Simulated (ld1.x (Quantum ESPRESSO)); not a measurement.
# Pseudopotential generation for chlorine: RRKJ, PBE

Aim: build the potential from the settings below, then test how well it stands in for the atom: other configurations, scattering, ghost states and the plane-wave cutoff that it needs.

The numbers are computed with ld1.x (Quantum ESPRESSO) 7.5 (PBE, scalar-relativistic, spin-unpolarised reference atom).

## (1) The atom and the settings

The settings as typed:

- element: chlorine (Cl, Z = 17)
- type: norm-conserving RRKJ (Kleinman–Bylander form)
- frozen core: [Ne]
- valence charge: 7
- reference configuration: 3s2 3p5
- partial waves: 3s (bound): rc 1.40 bohr; 3p (bound): rc 1.00 bohr; 3d channel at 0.2 Ry: rc 1.15 bohr
- local potential: all-electron potential smoothed inside 1.30 bohr (lloc = -1)
- core correction: not asked for

The outer shells as boxes (Hund's rule for the drawing; the calculation is spin-unpolarised):

```
[Ne] core
3s [↑↓]
3p [↑↓][↑↓][↑ ]
```

The nodes and maxima of the atom's own shells, from an earlier all-electron run, set the scale for the radii.

All-electron outer shells of the reference configuration (PBE, scalar-relativistic, ld1.x):

```
shell  level (eV)  outermost node (bohr)  outermost maximum (bohr)
   2s     -252.70                   0.12                      0.36
   2p     -191.63                      –                      0.30
   3s      -20.69                   0.55                      1.29
   3p       -8.59                   0.53                      1.43
```

## (2) Generating the potential

Cl.in

```
 &input
   title='Cl', zed=17., rel=1, dft='PBE', iswitch=3,
   config='[Ne] 3s2 3p5 3d-2',
   nld=3, rlderiv=1.55, eminld=-4.0, emaxld=5.0, deld=0.02
 /
 &inputp
   pseudotype=2, tm=.false., rho0=0.005, lloc=-1, rcloc=1.30,
   nlcc=.false.,
   file_pseudopw='Cl.UPF', file_wfcaegen='ae.wfc', file_wfcncgen='nc.wfc', file_beta='beta', file_chi='chi'
 /
3
3S  1  0   2.00   0.00  1.40  1.40  0.0
3P  2  1   5.00   0.00  1.00  1.00  0.0
3D  3  2  -2.00   0.20  1.15  1.15  0.0
 &test
   configts(1)='3s2 3p5'
 /
```

Started as:

```sh
$ ld1.x < Cl.in > Cl.out
```

What the program wrote to Cl.out (without the banner and most projector matrices):

```text
     Program LD1 v.7.5
     --------------------------- All-electron run ----------------------------

     Cl
     scalar relativistic calculation

     atomic number is 17.00
     dft =PBE   lsd =0 sic =0 latt =0  beta=0.20 tr2=1.0E-14
     Exchange-correlation= PBE
                           (   1   4   3   4   0   0   0)
     mesh =1157 r(mesh) = 101.16842 a.u. xmin = -7.00 dx = 0.01250
     1 Ry =  13.60569312 eV, c = 137.03599908

     n l     nl                  e(Ry)          e(Ha)          e(eV)
     1 0     1S 1( 2.00)      -202.2174      -101.1087     -2751.3077
     2 0     2S 1( 2.00)       -18.5729        -9.2865      -252.6974
     2 1     2P 1( 6.00)       -14.0845        -7.0423      -191.6299
     3 0     3S 1( 2.00)        -1.5208        -0.7604       -20.6920
     3 1     3P 1( 5.00)        -0.6317        -0.3159        -8.5952

     final scf error:  8.4E-15 reached in  29 iterations

     Etot =    -922.868208 Ry,    -461.434104 Ha,  -12556.261628 eV

     Ekin =     927.016870 Ry,     463.508435 Ha,   12612.707055 eV
     Encl =   -2200.751035 Ry,   -1100.375518 Ha,  -29942.743228 eV
     Eh   =     407.011500 Ry,     203.505750 Ha,    5537.673572 eV
     Exc  =     -56.145543 Ry,     -28.072771 Ha,    -763.899028 eV

     normalization and overlap integrals

     s(1S/1S) =  1.000000  <r> =   0.0910  <r2> =    0.0111  r(max) =   0.0596
     s(2S/2S) =  1.000000  <r> =   0.4442  <r2> =    0.2345  r(max) =   0.3603
     s(2P/2P) =  1.000000  <r> =   0.4069  <r2> =    0.2064  r(max) =   0.3025
     s(3S/3S) =  1.000000  <r> =   1.5356  <r2> =    2.7455  r(max) =   1.2895
     s(3P/3P) =  1.000000  <r> =   1.8437  <r2> =    4.1034  r(max) =   1.4252

     ------------------------ End of All-electron run ------------------------

     --------------------- Generating NC pseudopotential ---------------------

      Generating local potential from pseudized AE potential:
      Matching radius rcloc =   1.3000

      Local pseudo, rcloc= 1.306 Estimated cut-off energy=    14.36 Ry

      Wfc   3S  rcut= 1.407  Estimated cut-off energy=       23.14 Ry
      Using 4 Bessel functions for this wfc, rho(0) = 0.005
      This function has    0 nodes for 0 < r <    1.407

      Wfc   3P  rcut= 0.992  Estimated cut-off energy=      171.26 Ry
      This function has    0 nodes for 0 < r <    0.992

      Wfc   3D  rcut= 1.152  Estimated cut-off energy=      169.87 Ry
      This function has    0 nodes for 0 < r <    1.152

     ------------------- End of pseudopotential generation -------------------

     [... the all-electron block is printed once more ...]


     Computing logarithmic derivative in   1.54582
     Computing logarithmic derivative in   1.54582
     Computing the partial wave expansion
     R is outside the sphere for l=    0 j= 0.00
     R is outside the sphere for l=    1 j= 0.00
     R is outside the sphere for l=    2 j= 0.00

     ---------------------- Testing the pseudopotential ----------------------

     Cl
     scalar relativistic calculation

     atomic number is 17.00   valence charge is  7.00
     dft =PBE   lsd =0 sic =0 latt =0  beta=0.20 tr2=1.0E-14
     mesh =1157 r(mesh) = 101.16842 xmin = -7.00 dx = 0.01250

     n l     nl             e AE (Ry)        e PS (Ry)    De AE-PS (Ry)
     1 0     3S   1( 2.00)       -1.52083       -1.52084        0.00001
     2 1     3P   1( 5.00)       -0.63174       -0.63174        0.00000

     eps = 9.8E-15  iter = 73

     Etot =    -922.868208 Ry,    -461.434104 Ha,  -12556.261628 eV
     Etotps =   -29.847848 Ry,     -14.923924 Ha,    -406.100654 eV

     Ekin =      11.655388 Ry,       5.827694 Ha,     158.579634 eV
     Encl =     -65.458911 Ry,     -32.729455 Ha,    -890.613851 eV
     Ehrt =      25.297389 Ry,      12.648695 Ha,     344.188512 eV
     Ecxc =      -5.591222 Ry,      -2.795611 Ha,     -76.072457 eV
     Epseu=       4.249508 Ry,       2.124754 Ha,      57.817507 eV

     ---------------------- End of pseudopotential test ----------------------
```

Run time: 3.6 s. Hardware: 1 thread of Neoverse-V1, shared host. This counts the later configuration tests of the new file too.

All-electron and pseudo partial waves u(r) = r·R(r), from the program's wave files:

```csv
r (bohr),3s AE,3s PS
0.070,0.1981,0.0128
0.140,-0.0843,0.0280
0.210,-0.3276,0.0481
0.280,-0.4311,0.0755
0.350,-0.4103,0.1126
0.420,-0.3060,0.1610
0.490,-0.1555,0.2217
0.560,0.0133,0.2940
0.630,0.1814,0.3759
0.700,0.3375,0.4639
0.770,0.4751,0.5531
0.840,0.5918,0.6385
0.910,0.6871,0.7152
0.980,0.7618,0.7792
1.050,0.8170,0.8282
1.120,0.8548,0.8618
1.190,0.8772,0.8811
1.260,0.8865,0.8880
1.330,0.8847,0.8850
1.400,0.8739,0.8739
1.470,0.8558,0.8558
1.540,0.8320,0.8320
1.610,0.8039,0.8039
1.680,0.7726,0.7726
1.750,0.7392,0.7392
1.820,0.7044,0.7044
```

## (3) Configuration tests

Cl.test.in

```
 &input
   title='Cl', zed=17., rel=1, dft='PBE', iswitch=2,
   config='[Ne] 3s2 3p5 3d-2'
 /
 &test
   file_pseudo='Cl.UPF', nconf=8,
   configts(1)='3s2 3p5',
   configts(2)='3s2 3p4',
   configts(3)='3s2 3p3',
   configts(4)='3s2 3p2',
   configts(5)='3s1 3p5',
   configts(6)='3s2 3p4.5',
   configts(7)='3s1 3p6',
   configts(8)='3s2 3p5.3'
 /
```

Started as:

```sh
$ ld1.x < Cl.test.in > Cl.test.out
```

Cl.test.out, the pseudopotential blocks, each with the warnings that came before it:

```text
     ---------------------- Testing the pseudopotential ----------------------

     Cl
     scalar relativistic calculation

     atomic number is 17.00   valence charge is  7.00
     dft =PBE   lsd =0 sic =0 latt =0  beta=0.20 tr2=1.0E-14
     mesh =1157 r(mesh) = 101.16842 xmin = -7.00 dx = 0.01250

     n l     nl             e AE (Ry)        e PS (Ry)    De AE-PS (Ry)
     1 0     3S   1( 2.00)       -1.52083       -1.52084        0.00001
     2 1     3P   1( 5.00)       -0.63174       -0.63174        0.00000

     eps = 9.4E-15  iter =136

     Etot =    -922.868208 Ry,    -461.434104 Ha,  -12556.261628 eV
     Etotps =   -29.847848 Ry,     -14.923924 Ha,    -406.100654 eV

     Ekin =      11.655388 Ry,       5.827694 Ha,     158.579634 eV
     Encl =     -65.458911 Ry,     -32.729455 Ha,    -890.613851 eV
     Ehrt =      25.297389 Ry,      12.648695 Ha,     344.188512 eV
     Ecxc =      -5.591222 Ry,      -2.795611 Ha,     -76.072457 eV
     Epseu=       4.249508 Ry,       2.124754 Ha,      57.817507 eV

     ---------------------- End of pseudopotential test ----------------------

     ---------------------- Testing the pseudopotential ----------------------

     Cl
     [...]
     n l     nl             e AE (Ry)        e PS (Ry)    De AE-PS (Ry)
     1 0     3S   1( 2.00)       -2.35887       -2.35783       -0.00104
     2 1     3P   1( 4.00)       -1.42777       -1.42697       -0.00080

     eps = 9.1E-15  iter = 35

     Etot =    -921.848393 Ry,    -460.924196 Ha,  -12542.386341 eV
     Etotps =   -28.828277 Ry,     -14.414139 Ha,    -392.228697 eV
     dEtot_ae =       1.019815 Ry
     dEtot_ps =       1.019570 Ry,   Delta E=       0.000245 Ry

     [...]
     ---------------------- End of pseudopotential test ----------------------

     ---------------------- Testing the pseudopotential ----------------------

     Cl
     [...]
     n l     nl             e AE (Ry)        e PS (Ry)    De AE-PS (Ry)
     1 0     3S   1( 2.00)       -3.30131       -3.29812       -0.00319
     2 1     3P   1( 3.00)       -2.32879       -2.32623       -0.00255

     eps = 6.7E-15  iter = 21

     Etot =    -919.978069 Ry,    -459.989035 Ha,  -12516.939290 eV
     Etotps =   -26.959401 Ry,     -13.479701 Ha,    -366.801339 eV
     dEtot_ae =       2.890138 Ry
     dEtot_ps =       2.888446 Ry,   Delta E=       0.001692 Ry

     [...]
     ---------------------- End of pseudopotential test ----------------------

     ---------------------- Testing the pseudopotential ----------------------

     Cl
     [...]
     n l     nl             e AE (Ry)        e PS (Ry)    De AE-PS (Ry)
     1 0     3S   1( 2.00)       -4.32741       -4.32095       -0.00646  !
     2 1     3P   1( 2.00)       -3.31582       -3.31030       -0.00551  !

     eps = 7.1E-15  iter = 15

     Etot =    -917.162526 Ry,    -458.581263 Ha,  -12478.631870 eV
     Etotps =   -24.147582 Ry,     -12.073791 Ha,    -328.544589 eV
     dEtot_ae =       5.705682 Ry
     dEtot_ps =       5.700266 Ry,   Delta E=       0.005416 Ry

     [...]
     ---------------------- End of pseudopotential test ----------------------

     Warning: convergence not achieved
     ---------------------- Testing the pseudopotential ----------------------

     Cl
     [...]
     n l     nl             e AE (Ry)        e PS (Ry)    De AE-PS (Ry)
     1 0     3S   1( 1.00)       -2.40591       -2.40234       -0.00357
     2 1     3P   1( 5.00)       -1.46886       -1.46756       -0.00130

     eps = 1.3E-13  iter =201

     Etot =    -920.914288 Ry,    -460.457144 Ha,  -12529.677196 eV
     Etotps =   -27.895410 Ry,     -13.947705 Ha,    -379.536385 eV
     dEtot_ae =       1.953920 Ry
     dEtot_ps =       1.952438 Ry,   Delta E=       0.001482 Ry

     [...]
     ---------------------- End of pseudopotential test ----------------------

     ---------------------- Testing the pseudopotential ----------------------

     Cl
     [...]
     n l     nl             e AE (Ry)        e PS (Ry)    De AE-PS (Ry)
     1 0     3S   1( 2.00)       -1.92498       -1.92459       -0.00039
     2 1     3P   1( 4.50)       -1.01498       -1.01469       -0.00029

     eps = 9.7E-15  iter = 33

     Etot =    -922.457888 Ry,    -461.228944 Ha,  -12550.678939 eV
     Etotps =   -29.437557 Ry,     -14.718778 Ha,    -400.518364 eV
     dEtot_ae =       0.410320 Ry
     dEtot_ps =       0.410291 Ry,   Delta E=       0.000029 Ry

     [...]
     ---------------------- End of pseudopotential test ----------------------

     Warning: convergence not achieved
     ---------------------- Testing the pseudopotential ----------------------

     Cl
     [...]
     n l     nl             e AE (Ry)        e PS (Ry)    De AE-PS (Ry)
     1 0     3S   1( 1.00)       -1.56901       -1.56698       -0.00203
     2 1     3P   1( 6.00)       -0.67170       -0.67144       -0.00026

     eps = 1.0E-12  iter =201

     Etot =    -921.974959 Ry,    -460.987479 Ha,  -12544.108353 eV
     Etotps =   -28.955449 Ry,     -14.477725 Ha,    -393.958955 eV
     dEtot_ae =       0.893249 Ry
     dEtot_ps =       0.892398 Ry,   Delta E=       0.000851 Ry

     [...]
     ---------------------- End of pseudopotential test ----------------------

     ---------------------- Testing the pseudopotential ----------------------

     Cl
     [...]
     n l     nl             e AE (Ry)        e PS (Ry)    De AE-PS (Ry)
     1 0     3S   1( 2.00)       -1.29508       -1.29523        0.00015
     2 1     3P   1( 5.30)       -0.41816       -0.41826        0.00010

     eps = 7.2E-15  iter = 57

     Etot =    -923.025344 Ry,    -461.512672 Ha,  -12558.399577 eV
     Etotps =   -30.005015 Ry,     -15.002508 Ha,    -408.239027 eV
     dEtot_ae =      -0.157136 Ry
     dEtot_ps =      -0.157167 Ry,   Delta E=       0.000031 Ry

     [...]
     ---------------------- End of pseudopotential test ----------------------
```

Excitation and ionisation energies from 3s2 3p5, with the error of the potential. A star marks tests that logged a warning. The frozen-core shift comes from a second all-electron run, not shown, with the core orbitals held at their reference shape; it is that run's ΔE less the relaxed one.

| valence configuration | charge | ΔE all-electron (eV) | error AE − PS (meV) | frozen-core shift (meV) |
| --- | --- | --- | --- | --- |
| 3s2 3p4 | +1 | 13.875 | +3.3 | +1.2 |
| 3s2 3p3 | +2 | 39.322 | +23 | +8.2 |
| 3s2 3p2 | +3 | 77.630 | +74 | +32 |
| 3s1 3p5 * | +1 | 26.584 | +20 | +1.9 |
| 3s2 3p4.5 | +0.5 | 5.583 | +0.4 | +0.3 |
| 3s1 3p6 * | 0 | 12.153 | +12 | +0.2 |
| 3s2 3p5.3 | -0.3 | -2.138 | +0.4 | 0.0 |

## (4) Scattering by logarithmic derivatives

Taken from the files of the generation run. The phase is arctan(r·u′/u) with u = r·R, unwrapped, with energies in Ry. A pole is an energy at which the radial function vanishes at the test radius. The pseudo phase is shifted by a multiple of π to meet the all-electron one at the reference energy. Levels narrower than the energy grid can be missing from the poles. The last column is the largest difference on the grid between −1 and +1 Ry.

| channel | radius (bohr) | reference (Ry) | poles AE | poles PS | window around the reference with phases within 0.05 rad (Ry) | largest difference near zero (rad) |
| --- | --- | --- | --- | --- | --- | --- |
| s | 1.55 | -1.52 | 2.80 | 2.47 | below 4.3 | 0.008 |
| p | 1.55 | -0.63 | 4.07 | 3.67 | the whole range | 0.007 |
| d | 1.55 | 0.20 | 4.94 | none | the whole range | 0.000 |

Phases (rad) along the scan:

```csv
E (Ry),s AE,s PS,d AE,d PS
-4.00,0.973,0.968,1.253,1.253
-3.52,0.855,0.850,1.233,1.233
-3.04,0.672,0.667,1.210,1.210
-2.56,0.378,0.374,1.181,1.181
-2.08,-0.058,-0.060,1.145,1.145
-1.60,-0.533,-0.533,1.098,1.098
-1.12,-0.886,-0.887,1.035,1.035
-0.64,-1.108,-1.111,0.946,0.946
-0.16,-1.249,-1.253,0.811,0.811
0.32,-1.344,-1.350,0.594,0.594
0.80,-1.412,-1.420,0.233,0.233
1.28,-1.464,-1.474,-0.276,-0.275
1.76,-1.504,-1.517,-0.745,-0.742
2.24,-1.538,-1.554,-1.049,-1.046
2.72,-1.567,-1.587,-1.234,-1.231
3.20,-1.592,-1.619,-1.352,-1.349
3.68,-1.615,-1.649,-1.435,-1.431
4.16,-1.636,-1.682,-1.496,-1.492
4.64,-1.656,-1.719,-1.545,-1.540
```

## (5) Cutoff and ghost test in a Bessel basis

A separate test, outside the generator: the pseudo-atom's Hamiltonian at the reference potential is diagonalised in spherical Bessel functions j_l(qr) that vanish at 20 bohr, with q² up to the cutoff.

All-electron valence levels (Ry): 3s -1.5208, 3p -0.6317. The lowest levels of each channel (Ry) by cutoff; the last column sums, over occupied levels, occupation times the distance from the level at 400 Ry. A positive value at high cutoff is not a bound level.

```csv
cutoff (Ry),s #1,p #1,d #1,f #1,Σ f·Δε (mRy)
8,-1.2947,-0.4992,0.0748,0.1192,1115.7
15,-1.4119,-0.5232,0.0747,0.1192,761.4
30,-1.5130,-0.5253,0.0746,0.1192,548.7
45,-1.5180,-0.5324,0.0746,0.1192,502.9
70,-1.5201,-0.5806,0.0745,0.1192,257.9
100,-1.5209,-0.6244,0.0745,0.1192,37.2
120,-1.5209,-0.6307,0.0745,0.1192,6.0
160,-1.5209,-0.6316,0.0745,0.1192,1.1
180,-1.5209,-0.6317,0.0745,0.1192,0.8
230,-1.5209,-0.6318,0.0745,0.1192,0.1
400,-1.5210,-0.6318,0.0745,0.1192,0.0
```

The sum stays within 10 mRy from 120 Ry and within 1 mRy from 180 Ry. The sum leaves out empty levels, which can need more. Ghost test: no level below the all-electron spectrum of its channel (s, p, d, f tested).

## (6) What came out

```
                                                quantity                 value
               cutoffs for 10 and 1 mRy, occupied levels     120 Ry and 180 Ry
                                            bound ghosts            none found
                            largest test error (AE − PS)  +74 meV, for 3s2 3p2
largest phase difference near zero energy, channels read             0.008 rad
```

By total energies transferability is fair: the largest error is 74 meV on 77.6 eV, for 3s2 3p2. That test lies far up in energy; among those under 40 eV, nearer to bonding, the largest error is 23 meV. It counts as hard, with 120 Ry needed at the looser tolerance. The slowest occupied level is 3p: taken alone it needs 140 Ry to come within 1 mRy, against 70 Ry for 3s. No bound ghost shows below the valence levels. Near zero energy the phases of the channels with partial waves agree within 0.008 rad. All of this concerns the isolated atom, not yet a solid.
